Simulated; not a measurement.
# RbSn: the cost of one run

Method: DFT PBE, scalar-relativistic, plane waves, PAW.

1 further run of the same task is left out (set aside as unsound or not needed).

### 1 Starting point

The structure is cubic, space group Pm-3m (No. 221). Conventional cell: a = 3.576 Å, b = 3.576 Å, c = 3.576 Å, α = 90.00°, β = 90.00°, γ = 90.00°. Li (site symmetry m-3m) has 8 Pb at 3.10 Å as nearest neighbours. Pb (site symmetry m-3m) has 8 Li at 3.10 Å as nearest neighbours.

As a file:

```
Li Pb
1.0
     3.57614    0.00000    0.00000
     0.00000    3.57614    0.00000
     0.00000    0.00000    3.57614
Li Pb
1 1
Direct
  0.50000 0.50000 0.50000
  0.00000 0.00000 0.00000
```

It is the result of an earlier relaxation at this level (volume 22.87 Å³/atom; gap on the mesh: none (metal)).

### 2 Swap Li → Rb, Pb → Sn

The start of RbSn: fractional positions of relaxed LiPb, cell scaled by 1.205, a guess from tabulated radii.

### 3 Probe: one point at the start (RbSn)

Input file input.yaml:

```yaml
crystal:
  lattice:
    - [4.3088061684, 0.0, 0.0]
    - [0.0, 4.3088061684, 0.0]
    - [0.0, 0.0, 4.3088061684]
  atoms:
    - { symbol: Rb, position: [0.5, 0.5, 0.5] }
    - { symbol: Sn, position: [0.0, 0.0, 0.0] }
basis:
  ecutwfc: 420
kpoints:
  mp_grid: { grid: [4, 4, 4] }
hamiltonian:
  xc: pbe
scf:
  occupations: { method: gaussian, width: 0.1 }
output:
  forces: true
  stress: true
  eigenvalues: true
```

Q: Estimate wall time and peak memory on 1 thread of an x86-64 CPU, shared host.

About 1.1 s, with a peak of 0.36 GiB.
